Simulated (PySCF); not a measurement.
# C₂H₆SSi: core binding energies at several levels of theory, part 2 of 3

PySCF 2.14.0. Atoms count from 0. Earlier steps stand in the parts before.

## 6. Core-electron binding energies: PBE, X2C

The job: settings as JSON, then the geometry in Å.

```
{"job": {"kind": "xps", "xc": "PBE"}, "charge": 0, "multiplicity": 1}
C      1.542810     0.953451     0.317222
C      0.682503     0.319571    -0.488737
Si    -0.651866    -0.811768     0.154809
S     -2.611454    -0.145665    -0.434196
H      1.510027     0.833118     1.406726
H      2.321461     1.620105    -0.070245
H      0.757517     0.480824    -1.572210
H     -0.561747    -2.176396    -0.441398
H     -0.513648    -0.888000     1.641441
H     -2.484892     1.072827     0.137962
```

Level: delta-SCF UKS PBE, pcX-2 on the ionised atom, pcseg-1 elsewhere, spin-free X2C.

Standard output:

```text
ground state, core basis on atom 0 (C), 125 functions
  cycle   1  E = -768.55313055  |g| = 4.17e-01
  cycle   2  E = -768.49465357  |g| = 6.10e-01
  cycle   3  E = -768.60438897  |g| = 4.84e-02
  cycle   4  E = -768.60481115  |g| = 3.74e-02
  cycle   5  E = -768.60515962  |g| = 1.45e-02
  cycle   6  E = -768.60522082  |g| = 3.28e-03
  cycle   7  E = -768.60522428  |g| = 6.79e-04
  cycle   8  E = -768.60522273  |g| = 1.90e-04
  E(ground) = -768.60501166 Eh
hole in C 1s of atom 0
  cycle   1  E = -757.37601588  |g| = 1.52e+00
  cycle   2  E = -755.10238355  |g| = 2.31e+00
  cycle   3  E = -757.55776619  |g| = 7.40e-01
  cycle   4  E = -757.79538238  |g| = 5.28e-01
  cycle   5  E = -757.93431074  |g| = 1.71e-01
  cycle   6  E = -757.95015168  |g| = 4.84e-02
  cycle   7  E = -757.95134023  |g| = 1.87e-02
  cycle   8  E = -757.95164631  |g| = 7.28e-03
  cycle   9  E = -757.95168437  |g| = 1.20e-03
  cycle  10  E = -757.95168638  |g| = 4.96e-04
  E(ion) = -757.95152267 Eh   <S^2> = 0.7732   hole on atom = 1.000   binding energy = 289.896 eV
ground state, core basis on atom 1 (C), 125 functions
  cycle   1  E = -768.60567653  |g| = 7.36e-02
  cycle   2  E = -768.60497444  |g| = 5.48e-02
  cycle   3  E = -768.60442713  |g| = 7.03e-02
  cycle   4  E = -768.60579098  |g| = 5.30e-03
  cycle   5  E = -768.60580119  |g| = 4.86e-04
  E(ground) = -768.60568996 Eh
hole in C 1s of atom 1
  cycle   1  E = -757.38681867  |g| = 1.53e+00
  cycle   2  E = -754.65888105  |g| = 2.42e+00
  cycle   3  E = -757.52265291  |g| = 7.68e-01
  cycle   4  E = -757.84113984  |g| = 4.88e-01
  cycle   5  E = -757.93730653  |g| = 2.23e-01
  cycle   6  E = -757.96153649  |g| = 5.73e-02
  cycle   7  E = -757.96337601  |g| = 1.82e-02
  cycle   8  E = -757.96364641  |g| = 5.01e-03
  cycle   9  E = -757.96367020  |g| = 1.61e-03
  cycle  10  E = -757.96367474  |g| = 7.64e-04
  cycle  11  E = -757.96367511  |g| = 2.70e-04
  E(ion) = -757.96353845 Eh   <S^2> = 0.7739   hole on atom = 1.000   binding energy = 289.588 eV
ground state, core basis on atom 2 (Si), 136 functions
  cycle   1  E = -768.67213317  |g| = 2.67e-01
  cycle   2  E = -768.67202489  |g| = 4.92e-02
  cycle   3  E = -768.67176612  |g| = 5.13e-02
  cycle   4  E = -768.67236223  |g| = 1.21e-02
  cycle   5  E = -768.67239830  |g| = 5.37e-03
  cycle   6  E = -768.67240818  |g| = 4.22e-04
  E(ground) = -768.67222441 Eh
hole in Si 1s of atom 2
  cycle   1  E = -699.82956595  |g| = 4.42e+00
  cycle   2  E = -699.20871433  |g| = 2.56e+00
  cycle   3  E = -699.78343978  |g| = 1.27e+00
  cycle   4  E = -700.67383104  |g| = 6.34e-01
  cycle   5  E = -700.83965933  |g| = 3.87e-01
  cycle   6  E = -700.91853004  |g| = 7.88e-02
  cycle   7  E = -700.92186269  |g| = 3.43e-02
  cycle   8  E = -700.92273759  |g| = 1.09e-02
  cycle   9  E = -700.92280731  |g| = 1.63e-03
  cycle  10  E = -700.92280773  |g| = 5.54e-04
  cycle  11  E = -700.92280838  |g| = 8.18e-05
  E(ion) = -700.92258190 Eh   <S^2> = 0.7515   hole on atom = 1.000   binding energy = 1843.562 eV
hole in Si 2p of atom 2
  cycle   1  E = -764.41632544  |g| = 1.23e+00
  cycle   2  E = -763.78469690  |g| = 1.50e+00
  cycle   3  E = -764.57096702  |g| = 5.20e-01
  cycle   4  E = -764.72140379  |g| = 2.40e-01
  cycle   5  E = -764.74197619  |g| = 1.44e-01
  cycle   6  E = -764.75374660  |g| = 2.30e-02
  cycle   7  E = -764.75411335  |g| = 7.05e-03
  cycle   8  E = -764.75414569  |g| = 2.12e-03
  cycle   9  E = -764.75414766  |g| = 5.62e-04
  cycle  10  E = -764.75414849  |g| = 1.08e-04
  E(ion) = -764.75390690 Eh   <S^2> = 0.7521   hole on atom = 1.002   binding energy = 106.623 eV
  2p3/2 = 106.370 eV   2p1/2 = 106.995 eV
ground state, core basis on atom 3 (S), 136 functions
  cycle   1  E = -768.73974091  |g| = 3.54e-01
  cycle   2  E = -768.73979855  |g| = 4.61e-02
  cycle   3  E = -768.73974968  |g| = 3.80e-02
  cycle   4  E = -768.74009437  |g| = 7.75e-03
  cycle   5  E = -768.74010960  |g| = 3.42e-03
  cycle   6  E = -768.74011418  |g| = 8.82e-04
  cycle   7  E = -768.74011351  |g| = 1.46e-04
  E(ground) = -768.74010792 Eh
hole in S 1s of atom 3
  cycle   1  E = -676.65030632  |g| = 5.17e+00
  cycle   2  E = -674.75610765  |g| = 2.81e+00
  cycle   3  E = -663.18246530  |g| = 3.30e+00
  cycle   4  E = -677.80345620  |g| = 3.05e-01
  cycle   5  E = -677.64371612  |g| = 6.00e-01
  cycle   6  E = -677.85888542  |g| = 7.09e-02
  cycle   7  E = -677.86171772  |g| = 3.41e-02
  cycle   8  E = -677.86236012  |g| = 1.09e-02
  cycle   9  E = -677.86242697  |g| = 1.97e-03
  cycle  10  E = -677.86242967  |g| = 6.81e-04
  cycle  11  E = -677.86242957  |g| = 1.33e-04
  E(ion) = -677.86230528 Eh   <S^2> = 0.7512   hole on atom = 1.000   binding energy = 2472.911 eV
hole in S 2p of atom 3
  cycle   1  E = -762.11116257  |g| = 1.53e+00
  cycle   2  E = -760.05486361  |g| = 1.90e+00
  cycle   3  E = -759.40596621  |g| = 1.69e+00
  cycle   4  E = -762.51433524  |g| = 2.00e-01
  cycle   5  E = -762.52568606  |g| = 1.69e-01
  cycle   6  E = -762.53807278  |g| = 9.71e-02
  cycle   7  E = -762.54254704  |g| = 3.59e-02
  cycle   8  E = -762.54335485  |g| = 8.71e-03
  cycle   9  E = -762.54339426  |g| = 1.52e-03
  cycle  10  E = -762.54339657  |g| = 5.72e-04
  cycle  11  E = -762.54339683  |g| = 1.43e-04
  E(ion) = -762.54328476 Eh   <S^2> = 0.7513   hole on atom = 1.001   binding energy = 168.624 eV
  2p3/2 = 168.340 eV   2p1/2 = 169.578 eV
```

Wall time 17 s (1 thread of Arm Neoverse V1, shared host); peak memory 0.5 GiB.

The holes in one table. −ε is the ground-state orbital energy:

| hole | stands for | environment | ΔSCF (eV; 2p as the shell's mean) | −ε (eV) | ⟨S²⟩ |
| --- | --- | --- | --- | --- | --- |
| C1s on C0 | C0 | terminal =CH2 carbon | 289.90 | 269.7 | 0.773 |
| C1s on C1 | C1 | alkene CH | 289.59 | 269.4 | 0.774 |
| Si1s on Si2 | Si2 | silicon bonded to C, S, 2 H | 1843.56 | 1784.0 | 0.751 |
| Si2p on Si2 | Si2 | silicon bonded to C, S, 2 H | 106.58 | 94.5 | 0.752 |
| S1s on S3 | S3 | sulfur bonded to Si, H | 2472.91 | 2402.9 | 0.751 |
| S2p on S3 | S3 | sulfur bonded to Si, H | 168.75 | 154.7 | 0.751 |

With the spin-orbit splitting: Si2 2p3/2 106.37, 2p1/2 107.00 eV; S3 2p3/2 168.34, 2p1/2 169.58 eV. The table gives each 2p level as the mean over the whole 2p shell (two parts 2p3/2, one part 2p1/2), which differs a little from the single hole in the log.

## 7. Core holes by ΔSCF: HF, X2C

The job, as its differences from that of step 6:

```diff
@@ -1,2 +1,2 @@
-{"job": {"kind": "xps", "xc": "PBE"}, "charge": 0, "multiplicity": 1}
+{"job": {"kind": "xps", "xc": "HF"}, "charge": 0, "multiplicity": 1}
 C      1.542810     0.953451     0.317222
```

With the program's defaults for keys left out, this is: delta-SCF UKS HF, pcX-2 on the ionised atom, pcseg-1 elsewhere, spin-free X2C.

Standard output:

```text
ground state, core basis on atom 0 (C), 125 functions
  cycle   1  E = -767.14639394  |g| = 3.50e-01
  cycle   2  E = -767.19675667  |g| = 1.09e-01
  cycle   3  E = -767.20152246  |g| = 3.68e-02
  cycle   4  E = -767.20216591  |g| = 7.45e-03
  cycle   5  E = -767.20219040  |g| = 2.62e-03
  cycle   6  E = -767.20219391  |g| = 7.85e-04
  cycle   7  E = -767.20219430  |g| = 2.10e-04
  E(ground) = -767.20219430 Eh
hole in C 1s of atom 0
  cycle   1  E = -755.94009319  |g| = 1.49e+00
  cycle   2  E = -756.25488015  |g| = 8.77e-01
  cycle   3  E = -756.51006943  |g| = 1.24e-01
  cycle   4  E = -756.51843611  |g| = 3.87e-02
  cycle   5  E = -756.51984273  |g| = 2.27e-02
  cycle   6  E = -756.52135117  |g| = 1.53e-02
  cycle   7  E = -756.52245535  |g| = 1.19e-02
  cycle   8  E = -756.52341000  |g| = 7.94e-03
  cycle   9  E = -756.52399900  |g| = 3.04e-03
  cycle  10  E = -756.52405051  |g| = 8.93e-04
  cycle  11  E = -756.52405343  |g| = 3.08e-04
  E(ion) = -756.52405343 Eh   <S^2> = 0.9509   hole on atom = 1.000   binding energy = 290.567 eV
ground state, core basis on atom 1 (C), 125 functions
  cycle   1  E = -767.20428702  |g| = 2.68e-02
  cycle   2  E = -767.20436315  |g| = 5.41e-03
  cycle   3  E = -767.20436950  |g| = 3.15e-03
  cycle   4  E = -767.20437193  |g| = 3.19e-04
  E(ground) = -767.20437193 Eh
hole in C 1s of atom 1
  cycle   1  E = -755.96431909  |g| = 1.50e+00
  cycle   2  E = -756.26351197  |g| = 8.96e-01
  cycle   3  E = -756.53408685  |g| = 1.32e-01
  cycle   4  E = -756.54249478  |g| = 3.54e-02
  cycle   5  E = -756.54366231  |g| = 2.10e-02
  cycle   6  E = -756.54499361  |g| = 1.51e-02
  cycle   7  E = -756.54626306  |g| = 1.17e-02
  cycle   8  E = -756.54735131  |g| = 7.41e-03
  cycle   9  E = -756.54788205  |g| = 2.70e-03
  cycle  10  E = -756.54791253  |g| = 8.49e-04
  cycle  11  E = -756.54791534  |g| = 2.95e-04
  E(ion) = -756.54791534 Eh   <S^2> = 0.9595   hole on atom = 1.000   binding energy = 289.977 eV
ground state, core basis on atom 2 (Si), 136 functions
  cycle   1  E = -767.27141633  |g| = 7.35e-02
  cycle   2  E = -767.27165388  |g| = 8.72e-03
  cycle   3  E = -767.27167047  |g| = 3.13e-03
  cycle   4  E = -767.27167339  |g| = 8.37e-04
  cycle   5  E = -767.27167377  |g| = 2.78e-04
  E(ground) = -767.27167377 Eh
hole in Si 1s of atom 2
  cycle   1  E = -698.30495271  |g| = 4.32e+00
  cycle   2  E = -699.22398604  |g| = 1.04e+00
  cycle   3  E = -699.35426197  |g| = 1.32e-01
  cycle   4  E = -699.36185602  |g| = 4.08e-02
  cycle   5  E = -699.36282729  |g| = 8.31e-03
  cycle   6  E = -699.36291367  |g| = 4.33e-03
  cycle   7  E = -699.36294372  |g| = 1.93e-03
  cycle   8  E = -699.36295513  |g| = 1.03e-03
  cycle   9  E = -699.36295911  |g| = 6.83e-04
  cycle  10  E = -699.36296138  |g| = 5.11e-04
  cycle  11  E = -699.36296277  |g| = 4.69e-04
  E(ion) = -699.36296277 Eh   <S^2> = 0.7555   hole on atom = 1.000   binding energy = 1847.890 eV
hole in Si 2p of atom 2
  cycle   1  E = -763.01821655  |g| = 1.21e+00
  cycle   2  E = -763.29062256  |g| = 4.45e-01
  cycle   3  E = -763.34342435  |g| = 5.60e-02
  cycle   4  E = -763.34533102  |g| = 2.25e-02
  cycle   5  E = -763.34574612  |g| = 8.07e-03
  cycle   6  E = -763.34586881  |g| = 4.95e-03
  cycle   7  E = -763.34593298  |g| = 2.37e-03
  cycle   8  E = -763.34595423  |g| = 1.14e-03
  cycle   9  E = -763.34595945  |g| = 6.46e-04
  cycle  10  E = -763.34596120  |g| = 4.93e-04
  E(ion) = -763.34596120 Eh   <S^2> = 0.7653   hole on atom = 1.002   binding energy = 106.824 eV
  2p3/2 = 106.613 eV   2p1/2 = 107.207 eV
ground state, core basis on atom 3 (S), 136 functions
  cycle   1  E = -767.33685051  |g| = 9.87e-02
  cycle   2  E = -767.33705224  |g| = 8.27e-03
  cycle   3  E = -767.33706286  |g| = 2.05e-03
  cycle   4  E = -767.33706424  |g| = 6.72e-04
  cycle   5  E = -767.33706456  |g| = 1.80e-04
  E(ground) = -767.33706456 Eh
hole in S 1s of atom 3
  cycle   1  E = -675.09972739  |g| = 5.05e+00
  cycle   2  E = -676.14591739  |g| = 1.12e+00
  cycle   3  E = -676.27273128  |g| = 1.12e-01
  cycle   4  E = -676.27577733  |g| = 1.79e-02
  cycle   5  E = -676.27593578  |g| = 4.81e-03
  cycle   6  E = -676.27596640  |g| = 2.31e-03
  cycle   7  E = -676.27597623  |g| = 1.11e-03
  cycle   8  E = -676.27597927  |g| = 5.10e-04
  cycle   9  E = -676.27597994  |g| = 2.71e-04
  E(ion) = -676.27597994 Eh   <S^2> = 0.7538   hole on atom = 1.000   binding energy = 2477.898 eV
hole in S 2p of atom 3
  cycle   1  E = -760.70490087  |g| = 1.48e+00
  cycle   2  E = -761.07404104  |g| = 5.23e-01
  cycle   3  E = -761.12390829  |g| = 2.88e-02
  cycle   4  E = -761.12462704  |g| = 1.32e-02
  cycle   5  E = -761.12483867  |g| = 7.61e-03
  cycle   6  E = -761.12496981  |g| = 3.86e-03
  cycle   7  E = -761.12501139  |g| = 1.55e-03
  cycle   8  E = -761.12501730  |g| = 6.27e-04
  cycle   9  E = -761.12501830  |g| = 2.93e-04
  E(ion) = -761.12501830 Eh   <S^2> = 0.7660   hole on atom = 1.001   binding energy = 169.038 eV
  2p3/2 = 168.624 eV   2p1/2 = 169.808 eV
```

Wall time 17 s (1 thread of Arm Neoverse V1, shared host); peak memory 0.5 GiB.

Binding energies by hole, beside the orbital energy of the ground state; the difference holds orbital relaxation and, for a density functional, its self-interaction error:

| hole | stands for | environment | ΔSCF (eV; 2p as the shell's mean) | −ε (eV) | ⟨S²⟩ |
| --- | --- | --- | --- | --- | --- |
| C1s on C0 | C0 | terminal =CH2 carbon | 290.57 (doubtful) | 306.5 | 0.951 |
| C1s on C1 | C1 | alkene CH | 289.98 (doubtful) | 305.9 | 0.959 |
| Si1s on Si2 | Si2 | silicon bonded to C, S, 2 H | 1847.89 | 1876.7 | 0.756 |
| Si2p on Si2 | Si2 | silicon bonded to C, S, 2 H | 106.81 | 115.7 | 0.765 |
| S1s on S3 | S3 | sulfur bonded to Si, H | 2477.90 | 2509.9 | 0.754 |
| S2p on S3 | S3 | sulfur bonded to Si, H | 169.02 | 180.5 | 0.766 |

Doubtful: the ion did not converge, its hole moved, or its ⟨S²⟩ is well above 0.75.

With the spin-orbit splitting: Si2 2p3/2 106.61, 2p1/2 107.21 eV; S3 2p3/2 168.62, 2p1/2 169.81 eV. The table gives each 2p level as the mean over the whole 2p shell (two parts 2p3/2, one part 2p1/2), which differs a little from the single hole in the log.

## 8. Core holes by ΔSCF: SCAN, X2C

The job, as its differences from that of step 7:

```diff
@@ -1,2 +1,2 @@
-{"job": {"kind": "xps", "xc": "HF"}, "charge": 0, "multiplicity": 1}
+{"job": {"kind": "xps", "basis": "pcX-1"}, "charge": 0, "multiplicity": 1}
 C      1.542810     0.953451     0.317222
```

Level: delta-SCF UKS SCAN, pcX-1 on the ionised atom, pcseg-1 elsewhere, spin-free X2C.

Standard output:

```text
ground state, core basis on atom 0 (C), 104 functions
  cycle   1  E = -768.94121518  |g| = 3.95e-01
  cycle   2  E = -768.91415993  |g| = 4.93e-01
  cycle   3  E = -768.98674271  |g| = 4.39e-02
  cycle   4  E = -768.98685049  |g| = 4.31e-02
  cycle   5  E = -768.98734852  |g| = 7.18e-03
  cycle   6  E = -768.98736593  |g| = 1.93e-03
  cycle   7  E = -768.98736736  |g| = 4.36e-04
  E(ground) = -769.03613776 Eh
hole in C 1s of atom 0
  cycle   1  E = -757.72232208  |g| = 1.50e+00
  cycle   2  E = -755.83157446  |g| = 2.07e+00
  cycle   3  E = -757.92926467  |g| = 7.24e-01
  cycle   4  E = -758.22714085  |g| = 3.83e-01
  cycle   5  E = -758.28599159  |g| = 1.80e-01
  cycle   6  E = -758.30199437  |g| = 3.66e-02
  cycle   7  E = -758.30280082  |g| = 1.12e-02
  cycle   8  E = -758.30290214  |g| = 6.05e-03
  cycle   9  E = -758.30294102  |g| = 2.41e-03
  cycle  10  E = -758.30295134  |g| = 1.36e-03
  cycle  11  E = -758.30295508  |g| = 6.73e-04
  cycle  12  E = -758.30295594  |g| = 3.40e-04
  E(ion) = -758.35141134 Eh   <S^2> = 0.7933   hole on atom = 1.000   binding energy = 290.746 eV
ground state, core basis on atom 1 (C), 104 functions
  cycle   1  E = -768.98614667  |g| = 6.01e-02
  cycle   2  E = -768.98264155  |g| = 1.27e-01
  cycle   3  E = -768.98702188  |g| = 6.35e-03
  cycle   4  E = -768.98703349  |g| = 3.10e-03
  cycle   5  E = -768.98703678  |g| = 9.07e-04
  cycle   6  E = -768.98703633  |g| = 2.33e-04
  E(ground) = -769.03605472 Eh
hole in C 1s of atom 1
  cycle   1  E = -757.73540179  |g| = 1.51e+00
  cycle   2  E = -755.43017831  |g| = 2.17e+00
  cycle   3  E = -757.88564738  |g| = 7.68e-01
  cycle   4  E = -758.25567262  |g| = 3.50e-01
  cycle   5  E = -758.29577608  |g| = 1.96e-01
  cycle   6  E = -758.31447619  |g| = 4.20e-02
  cycle   7  E = -758.31555102  |g| = 1.37e-02
  cycle   8  E = -758.31573832  |g| = 5.26e-03
  cycle   9  E = -758.31579121  |g| = 3.26e-03
  cycle  10  E = -758.31581732  |g| = 2.02e-03
  cycle  11  E = -758.31583184  |g| = 1.18e-03
  cycle  12  E = -758.31583572  |g| = 6.29e-04
  cycle  13  E = -758.31583661  |g| = 3.00e-04
  E(ion) = -758.36421341 Eh   <S^2> = 0.8069   hole on atom = 1.000   binding energy = 290.396 eV
ground state, core basis on atom 2 (Si), 116 functions
  cycle   1  E = -769.08435885  |g| = 1.85e-01
  cycle   2  E = -769.08315253  |g| = 8.17e-02
  cycle   3  E = -769.08121828  |g| = 1.14e-01
  cycle   4  E = -769.08484932  |g| = 1.18e-02
  cycle   5  E = -769.08488113  |g| = 4.23e-03
  cycle   6  E = -769.08488672  |g| = 3.51e-04
  E(ground) = -769.09147448 Eh
hole in Si 1s of atom 2
  cycle   1  E = -700.13745569  |g| = 4.35e+00
  cycle   2  E = -700.01815103  |g| = 2.20e+00
  cycle   3  E = -700.48540274  |g| = 1.01e+00
  cycle   4  E = -701.07128052  |g| = 4.53e-01
  cycle   5  E = -701.16972625  |g| = 2.24e-01
  cycle   6  E = -701.19729359  |g| = 5.57e-02
  cycle   7  E = -701.19900429  |g| = 1.91e-02
  cycle   8  E = -701.19924651  |g| = 8.32e-03
  cycle   9  E = -701.19928801  |g| = 2.50e-03
  cycle  10  E = -701.19929324  |g| = 5.70e-04
  cycle  11  E = -701.19929234  |g| = 2.15e-04
  E(ion) = -701.21517619 Eh   <S^2> = 0.7524   hole on atom = 1.000   binding energy = 1847.008 eV
hole in Si 2p of atom 2
  cycle   1  E = -764.79383564  |g| = 1.23e+00
  cycle   2  E = -764.45927062  |g| = 1.23e+00
  cycle   3  E = -764.99157864  |g| = 4.37e-01
  cycle   4  E = -765.10656288  |g| = 1.64e-01
  cycle   5  E = -765.11679349  |g| = 9.00e-02
  cycle   6  E = -765.12168972  |g| = 1.69e-02
  cycle   7  E = -765.12186370  |g| = 5.83e-03
  cycle   8  E = -765.12188236  |g| = 2.73e-03
  cycle   9  E = -765.12188680  |g| = 6.22e-04
  cycle  10  E = -765.12188773  |g| = 2.17e-04
  E(ion) = -765.14082849 Eh   <S^2> = 0.7521   hole on atom = 1.002   binding energy = 107.503 eV
  2p3/2 = 107.260 eV   2p1/2 = 107.881 eV
ground state, core basis on atom 3 (S), 116 functions
  cycle   1  E = -769.13213676  |g| = 2.63e-01
  cycle   2  E = -769.13184115  |g| = 5.52e-02
  cycle   3  E = -769.13111737  |g| = 7.43e-02
  cycle   4  E = -769.13284559  |g| = 1.41e-02
  cycle   5  E = -769.13288579  |g| = 6.94e-03
  cycle   6  E = -769.13289846  |g| = 6.38e-04
  cycle   7  E = -769.13290001  |g| = 1.47e-04
  E(ground) = -769.16611930 Eh
hole in S 1s of atom 3
  cycle   1  E = -676.89965358  |g| = 5.07e+00
  cycle   2  E = -675.60611057  |g| = 2.40e+00
  cycle   3  E = -667.72382122  |g| = 2.89e+00
  cycle   4  E = -678.07337071  |g| = 2.48e-01
  cycle   5  E = -678.07355254  |g| = 2.42e-01
  cycle   6  E = -678.10611916  |g| = 9.04e-02
  cycle   7  E = -678.10995111  |g| = 3.83e-02
  cycle   8  E = -678.11089109  |g| = 7.82e-03
  cycle   9  E = -678.11092410  |g| = 1.94e-03
  cycle  10  E = -678.11092641  |g| = 5.86e-04
  cycle  11  E = -678.11092726  |g| = 1.81e-04
  E(ion) = -678.13667816 Eh   <S^2> = 0.7514   hole on atom = 1.000   binding energy = 2477.037 eV
hole in S 2p of atom 3
  cycle   1  E = -762.45644963  |g| = 1.51e+00
  cycle   2  E = -760.87001931  |g| = 1.62e+00
  cycle   3  E = -760.37014895  |g| = 1.67e+00
  cycle   4  E = -762.83256881  |g| = 2.83e-01
  cycle   5  E = -762.87508587  |g| = 1.63e-01
  cycle   6  E = -762.88624839  |g| = 1.08e-01
  cycle   7  E = -762.89181207  |g| = 4.39e-02
  cycle   8  E = -762.89301275  |g| = 6.54e-03
  cycle   9  E = -762.89303456  |g| = 1.83e-03
  cycle  10  E = -762.89303634  |g| = 5.42e-04
  cycle  11  E = -762.89303748  |g| = 1.99e-04
  E(ion) = -762.93391901 Eh   <S^2> = 0.7528   hole on atom = 1.001   binding energy = 169.587 eV
  2p3/2 = 169.356 eV   2p1/2 = 170.598 eV
```

Run time: 23 s. Hardware: 1 thread of Arm Neoverse V1, shared host; peak memory 0.5 GiB.

Binding energies by hole, beside the orbital energy of the ground state; the difference holds orbital relaxation and, for a density functional, its self-interaction error:

| hole | stands for | environment | ΔSCF (eV; 2p as the shell's mean) | −ε (eV) | ⟨S²⟩ |
| --- | --- | --- | --- | --- | --- |
| C1s on C0 | C0 | terminal =CH2 carbon | 290.75 | 274.2 | 0.793 |
| C1s on C1 | C1 | alkene CH | 290.40 | 273.8 | 0.807 |
| Si1s on Si2 | Si2 | silicon bonded to C, S, 2 H | 1847.01 | 1794.0 | 0.752 |
| Si2p on Si2 | Si2 | silicon bonded to C, S, 2 H | 107.47 | 96.8 | 0.752 |
| S1s on S3 | S3 | sulfur bonded to Si, H | 2477.04 | 2414.8 | 0.751 |
| S2p on S3 | S3 | sulfur bonded to Si, H | 169.77 | 158.0 | 0.753 |

With the spin-orbit splitting: Si2 2p3/2 107.26, 2p1/2 107.88 eV; S3 2p3/2 169.36, 2p1/2 170.60 eV. The table gives each 2p level as the mean over the whole 2p shell (two parts 2p3/2, one part 2p1/2), which differs a little from the single hole in the log.

(Continued in part 3 of 3.)
